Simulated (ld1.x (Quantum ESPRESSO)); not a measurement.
**Fe: generating and testing a TM potential**

Task: generate the file, and judge it by its errors in other configurations, its logarithmic derivatives, its ghosts and its cutoff.

Method: ld1.x (Quantum ESPRESSO) 7.5, PBEsol, scalar-relativistic.

## Step 1: The design

The settings as typed:

* element: iron (Fe, Z = 26)
* type: norm-conserving Troullier–Martins (Kleinman–Bylander form)
* frozen core: [Ne]
* valence charge: 16
* reference configuration: 3s2 3p6 3d7 4s1 4p0
* partial waves: 3s (bound): rc 1.35 bohr; 3p (bound): rc 1.35 bohr; 3d (bound): rc 1.75 bohr; 4f channel at 0.4 Ry: rc 1.80 bohr
* occupied shells without a wave: 4s
* local potential: all-electron potential smoothed inside 1.50 bohr (lloc = -1)
* core correction: Bessel-smoothed model core, default radius (core density twice the valence density)

The outer shells as boxes (Hund's rule for the drawing; the calculation is spin-unpolarised):

```
[Ne] core
3s [↑↓]
3p [↑↓][↑↓][↑↓]
3d [↑↓][↑↓][↑ ][↑ ][↑ ]
4s [↑ ]
4p [  ][  ][  ]
```

An earlier all-electron run gives the scale for the radii.

All-electron outer shells of the reference configuration (PBEsol, scalar-relativistic, ld1.x):

```
shell  level (eV)  outermost node (bohr)  outermost maximum (bohr)
   2s     -813.79                   0.08                      0.22
   2p     -693.00                      –                      0.18
   3s      -89.23                   0.33                      0.70
   3p      -55.52                   0.30                      0.72
   4s       -4.26                   1.01                      2.53
   3d       -3.83                      –                      0.73
   4p       -0.82                   1.12                      3.69
```

## Step 2: Generation

The input, Fe.in:

```
 &input
   title='Fe', zed=26., rel=1, dft='PBESOL', iswitch=3,
   config='[Ar] 3d7 4s1 4p0 4f-2',
   nld=4, rlderiv=1.95, eminld=-9.0, emaxld=5.0, deld=0.04
 /
 &inputp
   pseudotype=2, tm=.true., lloc=-1, rcloc=1.50,
   nlcc=.true., new_core_ps=.true.,
   file_pseudopw='Fe.UPF', file_wfcaegen='ae.wfc', file_wfcncgen='nc.wfc', file_beta='beta', file_chi='chi'
 /
4
3S  1  0   2.00   0.00  1.35  1.35  0.0
3P  2  1   6.00   0.00  1.35  1.35  0.0
3D  3  2   7.00   0.00  1.75  1.75  0.0
4F  4  3  -2.00   0.40  1.80  1.80  0.0
 &test
   configts(1)='3s2 3p6 3d7 4s1 4p0'
 /
```

Run with:

```sh
ld1.x < Fe.in > Fe.out
```

Output in Fe.out (without the banner and most projector matrices):

```text
     Program LD1 v.7.5
     --------------------------- All-electron run ----------------------------

     Fe
     scalar relativistic calculation

     atomic number is 26.00
     dft =PBESOL   lsd =0 sic =0 latt =0  beta=0.20 tr2=1.0E-14
     Exchange-correlation= PBESOL
                           (   1   4  10   8   0   0   0)
     mesh =1191 r(mesh) = 101.18024 a.u. xmin = -7.00 dx = 0.01250
     1 Ry =  13.60569312 eV, c = 137.03599908

     n l     nl                  e(Ry)          e(Ha)          e(eV)
     1 0     1S 1( 2.00)      -513.5517      -256.7758     -6987.2267
     2 0     2S 1( 2.00)       -59.8124       -29.9062      -813.7887
     2 1     2P 1( 6.00)       -50.9345       -25.4672      -692.9989
     3 0     3S 1( 2.00)        -6.5580        -3.2790       -89.2266
     3 1     3P 1( 6.00)        -4.0808        -2.0404       -55.5224
     3 2     3D 1( 7.00)        -0.2817        -0.1409        -3.8329
     4 0     4S 1( 1.00)        -0.3131        -0.1566        -4.2605
     4 1     4P 1( 0.00)        -0.0604        -0.0302        -0.8217

     final scf error:  3.9E-15 reached in  28 iterations

     Etot =   -2542.585374 Ry,   -1271.292687 Ha,  -34593.636339 eV

     Ekin =    2572.653948 Ry,    1286.326974 Ha,   35002.740130 eV
     Encl =   -6090.299184 Ry,   -3045.149592 Ha,  -82862.741729 eV
     Eh   =    1084.118245 Ry,     542.059123 Ha,   14750.180151 eV
     Exc  =    -109.058383 Ry,     -54.529191 Ha,   -1483.814891 eV

     normalization and overlap integrals

     s(1S/1S) =  1.000000  <r> =   0.0585  <r2> =    0.0046  r(max) =   0.0385
     s(2S/2S) =  1.000000  <r> =   0.2671  <r2> =    0.0843  r(max) =   0.2213
     s(2P/2P) =  1.000000  <r> =   0.2356  <r2> =    0.0682  r(max) =   0.1790
     s(3S/3S) =  1.000000  <r> =   0.8150  <r2> =    0.7682  r(max) =   0.6990
     s(3P/3P) =  1.000000  <r> =   0.8654  <r2> =    0.8864  r(max) =   0.7167
     s(3D/3D) =  1.000000  <r> =   1.2737  <r2> =    2.3300  r(max) =   0.7257
     s(4S/4S) =  1.000000  <r> =   3.1848  <r2> =   11.9041  r(max) =   2.5330
     s(4P/4P) =  1.000000  <r> =   5.1349  <r2> =   32.3848  r(max) =   3.6855

     ------------------------ End of All-electron run ------------------------

     --------------------- Generating NC pseudopotential ---------------------

      Generating local potential from pseudized AE potential:
      Matching radius rcloc =   1.5000

      Local pseudo, rcloc= 1.517 Estimated cut-off energy=    10.83 Ry

      Computing core charge for nlcc:

       r > 0.39 : true rho core
      Core charge pseudized with two Bessel functions
      Integrated core pseudo-charge :   8.05

      Wfc   3S  rcut= 1.339  Using Troullier-Martins method

      Wfc   3P  rcut= 1.339  Using Troullier-Martins method

      Wfc   3D  rcut= 1.763  Using Troullier-Martins method

      Wfc   4F  rcut= 1.807  Using Troullier-Martins method

     ------------------- End of pseudopotential generation -------------------

     [... the all-electron block is printed once more ...]


     Computing logarithmic derivative in   1.96045
     Computing logarithmic derivative in   1.96045
     Computing the partial wave expansion
     R is outside the sphere for l=    0 j= 0.00
     R is outside the sphere for l=    1 j= 0.00
     R is outside the sphere for l=    2 j= 0.00
     R is outside the sphere for l=    3 j= 0.00

     ---------------------- Testing the pseudopotential ----------------------

     Fe
     scalar relativistic calculation

     atomic number is 26.00   valence charge is 16.00
     dft =PBESOL   lsd =0 sic =0 latt =0  beta=0.20 tr2=1.0E-14
     mesh =1191 r(mesh) = 101.18024 xmin = -7.00 dx = 0.01250

     n l     nl             e AE (Ry)        e PS (Ry)    De AE-PS (Ry)
     1 0     3S   1( 2.00)       -6.55804       -6.55803       -0.00000
     2 1     3P   1( 6.00)       -4.08082       -4.08083        0.00001
     3 2     3D   1( 7.00)       -0.28171       -0.28171        0.00000
     2 0     4S   1( 1.00)       -0.31314       -0.40639        0.09325  !
     3 1     4P   1( 0.00)       -0.06039       -0.05895       -0.00144

     eps = 2.0E-16  iter = 13

     Etot =   -2542.585374 Ry,   -1271.292687 Ha,  -34593.636339 eV
     Etotps =  -280.010068 Ry,    -140.005034 Ha,   -3809.731059 eV

     Ekin =     117.172181 Ry,      58.586091 Ha,    1594.208743 eV
     Encl =    -493.305053 Ry,    -246.652527 Ha,   -6711.757173 eV
     Ehrt =     212.047076 Ry,     106.023538 Ha,    2885.047444 eV
     Ecxc =     -63.323445 Ry,     -31.661722 Ha,    -861.559357 eV
     (Ecc =     -35.193746 Ry,     -17.596873 Ha,    -478.835312 eV)
     Epseu=     -52.600827 Ry,     -26.300414 Ha,    -715.670716 eV

     ---------------------- End of pseudopotential test ----------------------
```

Run time: 1.6 s. Hardware: 1 thread, shared host. This counts the later configuration tests of the new file too.

All-electron and pseudo partial waves u(r) = r·R(r), from the program's wave files:

| r (bohr) | 3s AE | 3s PS | 3p AE | 3p PS |
| --- | --- | --- | --- | --- |
| 0.090 | -0.1500 | 0.2097 | -0.4950 | 0.0489 |
| 0.180 | -0.6566 | 0.4128 | -0.5484 | 0.1865 |
| 0.270 | -0.3603 | 0.6031 | -0.1522 | 0.3880 |
| 0.360 | 0.2081 | 0.7742 | 0.3348 | 0.6168 |
| 0.450 | 0.7116 | 0.9192 | 0.7322 | 0.8334 |
| 0.540 | 1.0424 | 1.0311 | 0.9915 | 1.0039 |
| 0.630 | 1.2029 | 1.1025 | 1.1229 | 1.1084 |
| 0.720 | 1.2343 | 1.1278 | 1.1569 | 1.1435 |
| 0.810 | 1.1818 | 1.1058 | 1.1254 | 1.1192 |
| 0.900 | 1.0818 | 1.0408 | 1.0542 | 1.0529 |
| 0.990 | 0.9604 | 0.9439 | 0.9623 | 0.9625 |
| 1.080 | 0.8341 | 0.8296 | 0.8622 | 0.8625 |
| 1.170 | 0.7127 | 0.7121 | 0.7621 | 0.7621 |
| 1.260 | 0.6016 | 0.6016 | 0.6667 | 0.6667 |
| 1.350 | 0.5031 | 0.5031 | 0.5787 | 0.5787 |
| 1.440 | 0.4175 | 0.4175 | 0.4992 | 0.4992 |
| 1.530 | 0.3445 | 0.3445 | 0.4285 | 0.4285 |
| 1.620 | 0.2829 | 0.2829 | 0.3665 | 0.3665 |
| 1.710 | 0.2314 | 0.2314 | 0.3124 | 0.3124 |
| 1.800 | 0.1886 | 0.1886 | 0.2656 | 0.2656 |
| 1.890 | 0.1533 | 0.1533 | 0.2254 | 0.2254 |
| 1.980 | 0.1244 | 0.1244 | 0.1909 | 0.1909 |
| 2.070 | 0.1007 | 0.1007 | 0.1614 | 0.1614 |
| 2.160 | 0.0814 | 0.0814 | 0.1364 | 0.1364 |
| 2.250 | 0.0657 | 0.0657 | 0.1151 | 0.1151 |
| 2.340 | 0.0530 | 0.0530 | 0.0970 | 0.0970 |

## Step 3: Transferability test

The input, Fe.test.in:

```
 &input
   title='Fe', zed=26., rel=1, dft='PBESOL', iswitch=2,
   config='[Ar] 3d7 4s1 4p0 4f-2'
 /
 &test
   file_pseudo='Fe.UPF', nconf=8,
   configts(1)='3s2 3p6 3d7 4s1 4p0',
   configts(2)='3s2 3p6 3d6 4s2 4p0',
   configts(3)='3s2 3p6 3d6 4s1 4p0',
   configts(4)='3s2 3p6 3d6 4s0 4p0',
   configts(5)='3s2 3p6 3d5 4s2 4p0',
   configts(6)='3s2 3p6 3d6 4s0 4p2',
   configts(7)='3s2 3p6 3d4 4s0 4p0',
   configts(8)='3s2 3p6 3d5 4s0 4p0'
 /
```

Run with:

```sh
ld1.x < Fe.test.in > Fe.test.out
```

Fe.test.out, the pseudopotential blocks, each with the warnings that came before it:

```text
     ---------------------- Testing the pseudopotential ----------------------

     Fe
     scalar relativistic calculation

     atomic number is 26.00   valence charge is 16.00
     dft =PBESOL   lsd =0 sic =0 latt =0  beta=0.20 tr2=1.0E-14
     mesh =1191 r(mesh) = 101.18024 xmin = -7.00 dx = 0.01250

     n l     nl             e AE (Ry)        e PS (Ry)    De AE-PS (Ry)
     1 0     3S   1( 2.00)       -6.55804       -6.55803       -0.00000
     2 1     3P   1( 6.00)       -4.08082       -4.08083        0.00001
     3 2     3D   1( 7.00)       -0.28171       -0.28171        0.00000
     2 0     4S   1( 1.00)       -0.31314       -0.40639        0.09325  !
     3 1     4P   1( 0.00)       -0.06039       -0.05895       -0.00144

     eps = 3.2E-16  iter = 13

     Etot =   -2542.585374 Ry,   -1271.292687 Ha,  -34593.636338 eV
     Etotps =  -280.010068 Ry,    -140.005034 Ha,   -3809.731057 eV

     Ekin =     117.172182 Ry,      58.586091 Ha,    1594.208745 eV
     Encl =    -493.305053 Ry,    -246.652527 Ha,   -6711.757173 eV
     Ehrt =     212.047076 Ry,     106.023538 Ha,    2885.047444 eV
     Ecxc =     -63.323445 Ry,     -31.661722 Ha,    -861.559357 eV
     (Ecc =     -35.193746 Ry,     -17.596873 Ha,    -478.835312 eV)
     Epseu=     -52.600827 Ry,     -26.300414 Ha,    -715.670716 eV

     ---------------------- End of pseudopotential test ----------------------

     ---------------------- Testing the pseudopotential ----------------------

     Fe
     [...]
     n l     nl             e AE (Ry)        e PS (Ry)    De AE-PS (Ry)
     1 0     3S   1( 2.00)       -6.89168       -6.80558       -0.08610  !
     2 1     3P   1( 6.00)       -4.40434       -4.32672       -0.07762  !
     3 2     3D   1( 6.00)       -0.55338       -0.48524       -0.06814  !
     2 0     4S   1( 2.00)       -0.39031       -0.47356        0.08325  !
     3 1     4P   1( 0.00)       -0.09549       -0.07539       -0.02010  !

     eps = 7.7E-15  iter = 18

     Etot =   -2542.526533 Ry,   -1271.263267 Ha,  -34592.835771 eV
     Etotps =  -280.070264 Ry,    -140.035132 Ha,   -3810.550068 eV
     dEtot_ae =       0.058841 Ry
     dEtot_ps =      -0.060196 Ry,   Delta E=       0.119037 Ry

     [...]
     ---------------------- End of pseudopotential test ----------------------

     ---------------------- Testing the pseudopotential ----------------------

     Fe
     [...]
     n l     nl             e AE (Ry)        e PS (Ry)    De AE-PS (Ry)
     1 0     3S   1( 2.00)       -7.51873       -7.52046        0.00173
     2 1     3P   1( 6.00)       -5.03237       -5.03732        0.00495
     3 2     3D   1( 6.00)       -1.17477       -1.18000        0.00522  !
     2 0     4S   1( 1.00)       -0.90596       -1.07440        0.16844  !
     3 1     4P   1( 0.00)       -0.53612       -0.54947        0.01336  !

     eps = 8.5E-15  iter = 13

     Etot =   -2541.883795 Ry,   -1270.941898 Ha,  -34584.090870 eV
     Etotps =  -279.303725 Ry,    -139.651862 Ha,   -3800.120768 eV
     dEtot_ae =       0.701579 Ry
     dEtot_ps =       0.706343 Ry,   Delta E=      -0.004764 Ry

     [...]
     ---------------------- End of pseudopotential test ----------------------

     Warning: n=2, l=0 expected 1 nodes, found 2
     ---------------------- Testing the pseudopotential ----------------------

     Fe
     [...]
     n l     nl             e AE (Ry)        e PS (Ry)    De AE-PS (Ry)
     1 0     3S   1( 2.00)       -8.24446       -8.36775        0.12329  !
     2 1     3P   1( 6.00)       -5.75858       -5.87562        0.11704  !
     3 2     3D   1( 6.00)       -1.88776       -1.99026        0.10251  !
     2 0     4S   1( 0.00)       -1.46946       -1.75465        0.28518  !
     3 1     4P   1( 0.00)       -1.03466       -1.11024        0.07558  !

     eps = 3.5E-16  iter = 10

     Etot =   -2540.699320 Ry,   -1270.349660 Ha,  -34567.975261 eV
     Etotps =  -277.895179 Ry,    -138.947590 Ha,   -3780.956527 eV
     dEtot_ae =       1.886054 Ry
     dEtot_ps =       2.114889 Ry,   Delta E=      -0.228835 Ry

     [...]
     ---------------------- End of pseudopotential test ----------------------

     ---------------------- Testing the pseudopotential ----------------------

     Fe
     [...]
     n l     nl             e AE (Ry)        e PS (Ry)    De AE-PS (Ry)
     1 0     3S   1( 2.00)       -7.99928       -7.86385       -0.13543  !
     2 1     3P   1( 6.00)       -5.49753       -5.37805       -0.11948  !
     3 2     3D   1( 5.00)       -1.58458       -1.47550       -0.10909  !
     2 0     4S   1( 2.00)       -1.03486       -1.18914        0.15428  !
     3 1     4P   1( 0.00)       -0.62423       -0.59974       -0.02450  !

     eps = 8.8E-15  iter = 14

     Etot =   -2541.480352 Ry,   -1270.740176 Ha,  -34578.601748 eV
     Etotps =  -279.109510 Ry,    -139.554755 Ha,   -3797.478339 eV
     dEtot_ae =       1.105022 Ry
     dEtot_ps =       0.900558 Ry,   Delta E=       0.204464 Ry

     [...]
     ---------------------- End of pseudopotential test ----------------------

     ---------------------- Testing the pseudopotential ----------------------

     Fe
     [...]
     n l     nl             e AE (Ry)        e PS (Ry)    De AE-PS (Ry)
     1 0     3S   1( 2.00)       -7.13089       -7.21235        0.08146  !
     2 1     3P   1( 6.00)       -4.64402       -4.72060        0.07658  !
     3 2     3D   1( 6.00)       -0.78319       -0.84453        0.06134  !
     2 0     4S   1( 0.00)       -0.53062       -0.68981        0.15919  !
     3 1     4P   1( 2.00)       -0.20327       -0.21108        0.00781  !

     eps = 5.1E-15  iter = 13

     Etot =   -2541.902569 Ry,   -1270.951284 Ha,  -34584.346299 eV
     Etotps =  -279.171357 Ry,    -139.585678 Ha,   -3798.319806 eV
     dEtot_ae =       0.682805 Ry
     dEtot_ps =       0.838712 Ry,   Delta E=      -0.155906 Ry

     [...]
     ---------------------- End of pseudopotential test ----------------------

     ---------------------- Testing the pseudopotential ----------------------

     Fe
     [...]
     n l     nl             e AE (Ry)        e PS (Ry)    De AE-PS (Ry)
     1 0     3S   1( 2.00)      -11.18304      -11.31385        0.13081  !
     2 1     3P   1( 6.00)       -8.65631       -8.77877        0.12247  !
     3 2     3D   1( 4.00)       -4.65504       -4.72550        0.07045  !
     2 0     4S   1( 0.00)       -3.19327       -3.76780        0.57454  !
     3 1     4P   1( 0.00)       -2.58439       -2.67676        0.09237  !

     eps = 2.4E-15  iter =  9

     Etot =   -2534.287505 Ry,   -1267.143752 Ha,  -34480.738072 eV
     Etotps =  -271.287626 Ry,    -135.643813 Ha,   -3691.056181 eV
     dEtot_ae =       8.297870 Ry
     dEtot_ps =       8.722443 Ry,   Delta E=      -0.424573 Ry

     [...]
     ---------------------- End of pseudopotential test ----------------------

     ---------------------- Testing the pseudopotential ----------------------

     Fe
     [...]
     n l     nl             e AE (Ry)        e PS (Ry)    De AE-PS (Ry)
     1 0     3S   1( 2.00)       -9.61863       -9.75614        0.13750  !
     2 1     3P   1( 6.00)       -7.11442       -7.24521        0.13079  !
     3 2     3D   1( 5.00)       -3.17346       -3.27684        0.10338  !
     2 0     4S   1( 0.00)       -2.27969       -2.69232        0.41263  !
     3 1     4P   1( 0.00)       -1.75335       -1.84263        0.08928  !

     eps = 2.3E-15  iter = 10

     Etot =   -2538.186606 Ry,   -1269.093303 Ha,  -34533.788044 eV
     Etotps =  -275.277116 Ry,    -137.638558 Ha,   -3745.335960 eV
     dEtot_ae =       4.398769 Ry
     dEtot_ps =       4.732952 Ry,   Delta E=      -0.334184 Ry

     [...]
     ---------------------- End of pseudopotential test ----------------------
```

The tests as a table, with energies relative to 3s2 3p6 3d7 4s1 4p0. A star marks tests that logged a warning.

```tsv
valence configuration	charge	ΔE all-electron (eV)	error AE − PS (meV)
3s2 3p6 3d6 4s2 4p0	0	0.801	+1620
3s2 3p6 3d6 4s1 4p0	+1	9.545	-65
3s2 3p6 3d6 4s0 4p0 *	+2	25.661	-3113
3s2 3p6 3d5 4s2 4p0	+1	15.035	+2782
3s2 3p6 3d6 4s0 4p2	0	9.290	-2121
3s2 3p6 3d4 4s0 4p0	+4	112.898	-5777
3s2 3p6 3d5 4s0 4p0	+3	59.848	-4547
```

## Step 4: Does it scatter like the atom?

Taken from the files of the generation run. The phase is arctan(r·u′/u) with u = r·R, unwrapped, with energies in Ry. A pole is an energy at which the radial function vanishes at the test radius. The pseudo phase is shifted by a multiple of π to meet the all-electron one at the reference energy. Levels narrower than the energy grid can be missing from the poles. The last column is the largest difference on the grid between −1 and +1 Ry.

| channel | radius (bohr) | reference (Ry) | poles AE | poles PS | window around the reference with phases within 0.05 rad (Ry) | largest difference near zero (rad) |
| --- | --- | --- | --- | --- | --- | --- |
| s | 1.96 | -6.56 | -6.47 | -6.47, 2.93 | below -1.7 | 0.833 |
| p | 1.96 | -4.08 | -3.92 | -3.92 | below 1.1 | 0.032 |
| d | 1.96 | -0.28 | 0.23 | 0.24 | below 2.2 | 0.011 |
| f | 1.96 | 0.40 | none | none | the whole range | 0.000 |

Phases (rad) along the scan:

| E (Ry) | s AE | s PS | p AE | p PS |
| --- | --- | --- | --- | --- |
| -9.00 | 1.378 | 1.378 | 1.390 | 1.390 |
| -8.52 | 1.369 | 1.369 | 1.383 | 1.383 |
| -8.04 | 1.357 | 1.356 | 1.376 | 1.377 |
| -7.56 | 1.337 | 1.337 | 1.368 | 1.369 |
| -7.08 | 1.290 | 1.289 | 1.359 | 1.359 |
| -6.60 | -0.988 | -0.989 | 1.347 | 1.348 |
| -6.12 | -1.724 | -1.725 | 1.333 | 1.333 |
| -5.64 | -1.767 | -1.769 | 1.312 | 1.312 |
| -5.16 | -1.791 | -1.793 | 1.278 | 1.278 |
| -4.68 | -1.811 | -1.814 | 1.192 | 1.192 |
| -4.20 | -1.831 | -1.835 | -0.366 | -0.365 |
| -3.72 | -1.853 | -1.859 | -1.677 | -1.677 |
| -3.24 | -1.879 | -1.889 | -1.765 | -1.764 |
| -2.76 | -1.911 | -1.926 | -1.808 | -1.807 |
| -2.28 | -1.952 | -1.976 | -1.843 | -1.842 |
| -1.80 | -2.006 | -2.048 | -1.879 | -1.877 |
| -1.32 | -2.083 | -2.162 | -1.921 | -1.918 |
| -0.84 | -2.200 | -2.366 | -1.973 | -1.969 |
| -0.36 | -2.392 | -2.776 | -2.043 | -2.037 |
| 0.12 | -2.731 | -3.479 | -2.146 | -2.134 |
| 0.60 | -3.267 | -4.057 | -2.309 | -2.287 |
| 1.08 | -3.801 | -4.349 | -2.590 | -2.545 |
| 1.56 | -4.138 | -4.505 | -3.065 | -2.982 |
| 2.04 | -4.330 | -4.600 | -3.631 | -3.541 |
| 2.52 | -4.447 | -4.667 | -4.033 | -3.971 |
| 3.00 | -4.525 | -4.720 | -4.264 | -4.223 |
| 3.48 | -4.581 | -4.765 | -4.402 | -4.372 |
| 3.96 | -4.624 | -4.808 | -4.491 | -4.468 |
| 4.44 | -4.658 | -4.852 | -4.553 | -4.534 |
| 4.92 | -4.686 | -4.903 | -4.600 | -4.583 |

## Step 5: Plane-wave convergence, by spherical Bessel functions

This step uses the generator's waves and projectors in a separate script. Basis: spherical Bessel functions vanishing at 20 bohr, q² up to the cutoff; potential fixed at the reference.

All-electron valence levels (Ry): 3s -6.5580, 4s -0.3131, 3p -4.0808, 4p -0.0604, 3d -0.2817. The lowest levels of each channel (Ry) by cutoff; the last column sums, over occupied levels, occupation times the distance from the level at 400 Ry. A positive value at high cutoff is not a bound level.

| cutoff (Ry) | s #1 | s #2 | p #1 | p #2 | d #1 | f #1 | Σ f·Δε (mRy) |
| --- | --- | --- | --- | --- | --- | --- | --- |
| 8 | -5.9334 | -0.2567 | -1.3127 | -0.0042 | 0.0587 | 0.1099 | 20390.2 |
| 21 | -6.5273 | -0.3766 | -3.1703 | -0.0400 | 0.0580 | 0.1099 | 7932.7 |
| 40 | -6.5462 | -0.4045 | -3.9853 | -0.0569 | 0.0097 | 0.1099 | 2638.0 |
| 70 | -6.5569 | -0.4064 | -4.0800 | -0.0589 | -0.2744 | 0.1099 | 58.1 |
| 90 | -6.5575 | -0.4064 | -4.0803 | -0.0589 | -0.2813 | 0.1099 | 6.9 |
| 110 | -6.5579 | -0.4064 | -4.0806 | -0.0589 | -0.2815 | 0.1099 | 3.4 |
| 160 | -6.5580 | -0.4064 | -4.0808 | -0.0589 | -0.2817 | 0.1099 | 0.3 |
| 200 | -6.5580 | -0.4064 | -4.0808 | -0.0589 | -0.2817 | 0.1099 | 0.1 |
| 400 | -6.5580 | -0.4064 | -4.0808 | -0.0589 | -0.2817 | 0.1099 | 0.0 |

The sum stays within 10 mRy from 90 Ry and within 1 mRy from 160 Ry. The sum leaves out empty levels, which can need more. Ghost test: no level below the all-electron spectrum of its channel (s, p, d, f tested).

## Step 6: Results

```
                                                quantity                               value
               cutoffs for 10 and 1 mRy, occupied levels                    90 Ry and 160 Ry
                                            bound ghosts                          none found
                       largest miss of a reference level                       1269 meV (4s)
                            largest test error (AE − PS)  -5777 meV, for 3s2 3p6 3d4 4s0 4p0
largest phase difference near zero energy, channels read                           0.833 rad
```

Already in the reference configuration the 4s level is off by 1269 meV; it has no partial wave or projector of its own. The worst unpolarised test, 3s2 3p6 3d4 4s0 4p0, is off by 5777 meV on 112.9 eV; by total energies transferability rates as poor. That test lies far up in energy; among those under 40 eV, nearer to bonding, the largest error is 3113 meV. The potential is hard: the looser tolerance needs 90 Ry. No bound ghost shows below the valence levels. Near zero energy the largest phase difference among the channels read is 0.83 rad, in the s channel.
